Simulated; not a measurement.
Working through vertical energies of changing the electron count of CH₅BGeO, SMILES [BH2][GeH2][CH]=O

With the program, Python API.

Notebook, run cell by cell (the value of a cell's last expression is shown):

```python
import dft as az
```

```python
BASIS = "6-31G*"
FUNCTIONAL = "PBE0"
DISPERSION = "d4"
```

```python
def single_point(molecule, charge=0, unpaired=0):
    calc = (
        molecule.calculation()
        .basis(gaussian=BASIS)
        .functional(FUNCTIONAL, dispersion=DISPERSION)
    )
    if charge:
        calc = calc.charge(charge)
    if unpaired:
        calc = calc.spin("collinear", total=unpaired)
    report = calc.run(threads=1).report
    if report["published_state_doubts"]:
        print("  doubts:", report["published_state_doubts"])
    return report["free_energy_ev"]

geometry_ang = [
    ("B", (-0.8787, 1.3398, -0.2776)),
    ("Ge", (0.6442, 0.1233, -0.2087)),
    ("C", (0.0547, -1.5505, 0.5232)),
    ("O", (0.967, -2.4467, 0.6699)),
    ("H", (-1.2831, 1.8083, -1.3468)),
    ("H", (-1.496, 1.6983, 0.7006)),
    ("H", (1.7823, 0.7447, 0.688)),
    ("H", (1.239, -0.0852, -1.6444)),
    ("H", (-0.9409, -1.6782, 0.8787)),
]
geometry = az.Crystal.molecule()
for symbol, xyz in geometry_ang:
    geometry = geometry.atom(symbol, xyz)
```

```python
# total-energy differences at one geometry
parent = single_point(geometry, 0, 0)
cation = single_point(geometry, 1, 1)
print(f"E(N)   = {parent:.5f} eV")
print(f"E(N-1) = {cation:.5f} eV  (1 unpaired)")
print(f"vertical ionisation energy {cation - parent:.3f} eV")
```

    E(N)   = -60338.11629 eV
    E(N-1) = -60328.80955 eV  (1 unpaired)
    vertical ionisation energy 9.307 eV

At this unrelaxed geometry removing an electron costs 9.31 eV.

Notes:
- Total energies depend on the basis set; only differences at equal settings carry meaning.
- The geometry is a force-field or estimated start, not a minimum of this method, and the basis set is short of its limit. All parts are taken at fixed geometry, without zero-point energy. At an unrelaxed start these energies can be a whole eV from those at the minimum, and a small affinity can change sign.
- Timing: 10 s on 1 thread of Arm Neoverse V1 (shared host), peak memory 0.3 GiB.
